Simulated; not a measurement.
This script for the Python package of the program (0.2.0) starts 3 runs on CH3F2OV, SMILES [CH3][V](=[O])([F])[F]. What input does the engine get in each?

The script, `ip.py`:
```python
"""Removing and adding an electron on CH3F2OV at fixed geometry."""

import dft as az

BASIS_SET = "def2-SVPD"
XC = "B3LYP"


def single_point(molecule, charge=0, unpaired=0):
    calc = molecule.calculation().basis(gaussian=BASIS_SET).functional(XC)
    if charge:
        calc = calc.charge(charge)
    if unpaired:
        calc = calc.spin("collinear", total=unpaired)
    report = calc.run().report
    if report["published_state_doubts"]:
        print("  doubts:", report["published_state_doubts"])
    return report["free_energy_ev"]

molecule = (
    az.Crystal.molecule()
    .atom("C", (-0.9871, -0.133, 0.5498))
    .atom("V", (0.8625, 0.0343, -0.4352))
    .atom("O", (1.9545, -1.0788, 0.3137))
    .atom("F", (0.7406, -0.4098, -2.2963))
    .atom("F", (1.5476, 1.8241, -0.3011))
    .atom("H", (-1.4275, -1.1064, 0.4497))
    .atom("H", (-0.8937, 0.1777, 1.6134))
    .atom("H", (-1.7047, 0.6349, 0.0503))
)

# total-energy differences at one geometry
parent = single_point(molecule, 0, 0)
cation = single_point(molecule, 1, 1)
print(f"E(N)   = {parent:.5f} eV")
print(f"E(N-1) = {cation:.5f} eV  (1 unpaired)")
print(f"vertical ionisation energy {cation - parent:.3f} eV")
anion = single_point(molecule, -1, 1)
print(f"E(N+1) = {anion:.5f} eV  (1 unpaired)")
print(f"vertical electron affinity {parent - anion:.3f} eV" + ("" if anion < parent else " (unbound in this basis)"))
print(f"fundamental gap IP - EA = {cation + anion - 2 * parent:.3f} eV")
```

Run 1:
```yaml
crystal:
  periodic: [false, false, false]
  atoms:
    - { symbol: C, position_ang: [-0.9871, -0.133, 0.5498] }
    - { symbol: V, position_ang: [0.8625, 0.0343, -0.4352] }
    - { symbol: O, position_ang: [1.9545, -1.0788, 0.3137] }
    - { symbol: F, position_ang: [0.7406, -0.4098, -2.2963] }
    - { symbol: F, position_ang: [1.5476, 1.8241, -0.3011] }
    - { symbol: H, position_ang: [-1.4275, -1.1064, 0.4497] }
    - { symbol: H, position_ang: [-0.8937, 0.1777, 1.6134] }
    - { symbol: H, position_ang: [-1.7047, 0.6349, 0.0503] }
basis:
  gaussian:
    orbitals: def2-SVPD
hamiltonian:
  xc: b3lyp
```

Run 2, against run 1:
```diff
+magnetization:
+  spin_polarized: true
+  initial_magnetization: 1.0
+total_charge: 1.0
```

Run 3, against run 1:
```diff
+magnetization:
+  spin_polarized: true
+  initial_magnetization: 1.0
+total_charge: -1.0
```

`python ip.py` gives:
```text
E(N)   = -34247.98754 eV
E(N-1) = -34235.91305 eV  (1 unpaired)
vertical ionisation energy 12.074 eV
E(N+1) = -34251.54893 eV  (1 unpaired)
vertical electron affinity 3.561 eV
fundamental gap IP - EA = 8.513 eV
```

At this unrelaxed geometry removing an electron costs 12.07 eV and adding one releases 3.56 eV.

These settings explore the input space; basis and method may be short of convergence. The geometry is a force-field or estimated start, not a minimum of this method, and the basis set is short of its limit. All parts are taken at fixed geometry, without zero-point energy. At an unrelaxed start these energies can be a whole eV from those at the minimum, and a small affinity can change sign. The expectation value of S² is noticeably off S(S+1) in at least one run, so that state is spin-contaminated. b3lyp holds the VWN-RPA fit, as in Gaussian; the form of ORCA and Turbomole is b3lyp5. Run time: 63 s on 1 thread of Intel(R) Xeon(R) 6975P-C (Granite Rapids), on a shared host, peak memory 0.78 GiB.

(Lines on the test bed's own set-up are left out of the output.)
